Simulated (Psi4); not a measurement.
# C2H3Te (SMILES C=C[Te]): U-revPBE/def2-SVP (core potential)

Aim: the vertical doublet–quartet gap of C2H3Te at U-revPBE/def2-SVP (core potential), from 2 runs. 

The calculation is run with Psi4 1.11.

20 further runs of the same task are left out: 17 that didn't finish, 3 set aside as unsound or not needed.

### 1 The system as given

C2H3Te has 6 atoms, charge 0, and is taken as a doublet. SMILES: `C=C[Te]`. The coordinates come from a PBE0-D4/def2-TZVP relaxation.

Bond lengths: C1–C2 1.335 Å, C2–Te3 2.072 Å, C1–H4 1.084 Å, C1–H5 1.087 Å, C2–H6 1.085 Å. Angles: C1–C2–Te3 122.8°, C1–C2–H6 120.3°, Te3–C2–H6 116.9°, C2–C1–H4 121.8°, C2–C1–H5 120.9°, H4–C1–H5 117.3°.

### 2 Energy and gradient at U-revPBE/def2-SVP (core potential)

The input, c2h3te.dat:

```
memory 1600 mb

molecule system {
  0 2
  C     -0.79595264     0.29045091    -1.18088986
  C      0.53894989     0.16686282     0.95657936
  Te     2.34307142    -3.09990673     2.14200456
  H     -1.00533430    -1.33036719    -2.41695971
  H     -1.72021769     2.03504606    -1.74913050
  H      0.71941874     1.81697167     2.16090182
  units au
  symmetry c1
}

set {
  reference uks
  puream true
  e_convergence 1e-09
  d_convergence 1e-08
  scf_type pk
  dft_radial_points 99
  dft_spherical_points 590
  maxiter 200
}

result, w = gradient("revpbe/def2-SVP", return_wfn=True)
```

On the command line:

```bash
$ psi4 -n 1 c2h3te.dat c2h3te.out
```

c2h3te.out:

```text
[...]
    !!!  WARNING: ECP capability is in beta. Please check occupations closely.  !!!
[...]
  Running in c1 symmetry.
[...]
  Nuclear repulsion =  102.143339201532683
[...]
  Multiplicity = 2
[...]
  Nalpha       = 20
  Nbeta        = 19
[...]
    Number of basis functions: 69
[...]
   @UKS iter   1:  -345.62501008212871   -1.96772e+00   1.04068e-02 ADIIS/DIIS
[...]
   @UKS iter  18:  -345.94507293211944   -1.30740e-12   5.50098e-09 DIIS
[...]
   @S^2 Observed:                7.564668470E-01
[...]
    Orbital Energies [Eh]
    ---------------------
    Alpha Occupied:
       1A     -9.941350     2A     -9.934946     3A     -6.033814
       4A     -4.213189     5A     -4.210374     6A     -4.194976
       7A     -1.497990     8A     -1.496963     9A     -1.484085
      10A     -1.481825    11A     -1.478500    12A     -0.711531
      13A     -0.578629    14A     -0.500333    15A     -0.422070
      16A     -0.375079    17A     -0.289187    18A     -0.288738
      19A     -0.208097    20A     -0.182960
    Alpha Virtual:
      21A     -0.048933    22A     -0.019346    23A      0.056780
      24A      0.082792    25A      0.145110    26A      0.199577
[...]
  @UKS Final Energy:  -345.94507293211944
   => Energetics <=
    Nuclear Repulsion Energy =            102.1433392015326831
    One-Electron Energy =                -774.2713936604081937
    Two-Electron Energy =                 358.8925287296489159
    DFT Exchange-Correlation Energy =     -32.7095472028927929
    Empirical Dispersion Energy =           0.0000000000000000
    VV10 Nonlocal Energy =                  0.0000000000000000
    Total Energy =                       -345.9450729321194444
[...]
 Multipole Moments:
 ------------------------------------------------------------------------------------
     Multipole            Electronic (a.u.)      Nuclear  (a.u.)        Total (a.u.)
 ------------------------------------------------------------------------------------
 L = 1.  Multiply by 2.5417464519 to convert [e a0] to [Debye]
 Dipole X            :         21.3935652          -21.6896126           -0.2960474
 Dipole Y            :        -28.5683501           28.9502456            0.3818955
 Dipole Z            :         19.6453200          -19.9245776           -0.2792576
 Magnitude           :                                                    0.5580977
[...]
  -Total Gradient:
     Atom            X                  Y                   Z
    ------   -----------------  -----------------  -----------------
       1        0.008000693816    -0.001923728316     0.012140098184
       2       -0.006978478443     0.001371792668    -0.010758013491
       3       -0.007286718267     0.011864947515    -0.005520327840
       4        0.001712978273     0.009583882116     0.008097819752
       5        0.005749349579    -0.010492885367     0.003740972352
       6       -0.001192620994    -0.010412974125    -0.007696886139
[...]
```

It took 17 s on 1 thread of Intel Xeon 6975P-C (Granite Rapids), shared host; peak memory 0.85 GiB.

### 3 The quartet: a single-point energy at U-revPBE/def2-SVP (core potential)

The input, job.json:

```json
{
 "schema_name": "qcschema_input",
 "schema_version": 1,
 "molecule": {
  "schema_name": "qcschema_molecule",
  "schema_version": 2,
  "symbols": ["C", "C", "Te", "H", "H", "H"],
  "geometry": [-0.79595264, 0.29045091, -1.18088986, 0.53894989, 0.16686282, 0.95657936, 2.34307142, -3.09990673, 2.14200456, -1.0053343, -1.33036719, -2.41695971, -1.72021769, 2.03504606, -1.7491305, 0.71941874, 1.81697167, 2.16090182],
  "molecular_charge": 0,
  "molecular_multiplicity": 4,
  "fix_symmetry": "c1"
 },
 "driver": "energy",
 "model": {
  "method": "revpbe",
  "basis": "def2-SVP"
 },
 "keywords": {
  "reference": "uks",
  "puream": true,
  "e_convergence": 1e-09,
  "d_convergence": 1e-08,
  "scf_type": "pk",
  "dft_radial_points": 99,
  "dft_spherical_points": 590,
  "maxiter": 200
 }
}
```

On the command line:

```bash
$ psi4 --qcschema job.json -n 1 --memory 1600MB
```

stdout:

```text
[...]
    !!!  WARNING: ECP capability is in beta. Please check occupations closely.  !!!
[...]
  Running in c1 symmetry.
[...]
  Nuclear repulsion =  102.143339201532683
[...]
  Multiplicity = 4
[...]
  Nalpha       = 21
  Nbeta        = 18
[...]
    Number of basis functions: 69
[...]
   @UKS iter   1:  -345.23753512472200   -1.58025e+00   1.36835e-02 DIIS/ADIIS
[...]
   @UKS iter  18:  -345.80535902441153   -1.53477e-12   3.46928e-09 DIIS
[...]
   @S^2 Observed:                3.755587344E+00
[...]
    Orbital Energies [Eh]
    ---------------------
    Alpha Occupied:
       1A     -9.902973     2A     -9.886160     3A     -6.078106
       4A     -4.257091     5A     -4.249119     6A     -4.245283
       7A     -1.538530     8A     -1.536654     9A     -1.533391
      10A     -1.527078    11A     -1.526400    12A     -0.698956
      13A     -0.597603    14A     -0.486422    15A     -0.400324
      16A     -0.356639    17A     -0.286974    18A     -0.286239
      19A     -0.250721    20A     -0.215997    21A     -0.046234
    Alpha Virtual:
      22A     -0.034475    23A      0.072658    24A      0.095246
      25A      0.154376    26A      0.181848    27A      0.215767
[...]
  @UKS Final Energy:  -345.80535902441153
   => Energetics <=
    Nuclear Repulsion Energy =            102.1433392015326831
    One-Electron Energy =                -773.6649397973848181
    Two-Electron Energy =                 358.4694983246075708
    DFT Exchange-Correlation Energy =     -32.7532567531670011
    Empirical Dispersion Energy =           0.0000000000000000
    VV10 Nonlocal Energy =                  0.0000000000000000
    Total Energy =                       -345.8053590244115298
[...]
 Multipole Moments:
 ------------------------------------------------------------------------------------
     Multipole            Electronic (a.u.)      Nuclear  (a.u.)        Total (a.u.)
 ------------------------------------------------------------------------------------
 L = 1.  Multiply by 2.5417464519 to convert [e a0] to [Debye]
 Dipole X            :         22.0724739          -21.6896126            0.3828613
 Dipole Y            :        -29.3959186           28.9502456           -0.4456730
 Dipole Z            :         20.3122116          -19.9245776            0.3876340
 Magnitude           :                                                    0.7038943
[...]
```

The result, in JSON:

```text
{
 "driver": "energy",
 "model": {
  "method": "revpbe",
  "basis": "def2-SVP"
 },
 "success": true,
 "return_result": -345.80535902441153,
 "properties": {
  "calcinfo_nbasis": 69,
  "calcinfo_nmo": 69,
  "calcinfo_nalpha": 21,
  "calcinfo_nbeta": 18,
  "calcinfo_natom": 6,
  "nuclear_repulsion_energy": 102.14333920153268,
  "return_energy": -345.80535902441153,
  "scf_one_electron_energy": -773.6649397973848,
  "scf_two_electron_energy": 358.46949832460757,
  "scf_xc_energy": -32.753256753167,
  "scf_dipole_moment": [0.38286126664311837, -0.445672974567767, 0.38763395967048453],
  "scf_total_energy": -345.80535902441153,
  "scf_iterations": 18
 }
}
```

It took 14 s on 1 thread of Intel Xeon 6975P-C (Granite Rapids), shared host; peak memory 0.85 GiB.

### 4 Outcome

Level: U-revPBE/def2-SVP (core potential).

```
                                        quantity          value
                           doublet: total energy  -345.94507 Eh
                          doublet: dipole moment         1.42 D
     doublet: HOMO energy (highest over α and β)       -4.71 eV
      doublet: LUMO energy (lowest over α and β)       -4.52 eV
                                   doublet: ⟨S²⟩          0.756
               doublet: largest force on an atom     0.770 eV/Å
                           quartet: total energy  -345.80536 Eh
                          quartet: dipole moment         1.79 D
     quartet: HOMO energy (highest over α and β)       -1.26 eV
                                   quartet: ⟨S²⟩          3.756
vertical energy of the quartet above the doublet       3.802 eV
```

In words: At this shape the quartet lies 3.80 eV (88 kcal/mol) above the doublet. The largest force (doublet) is 0.77 eV/Å: the shape isn't a stationary point for this species at this level.
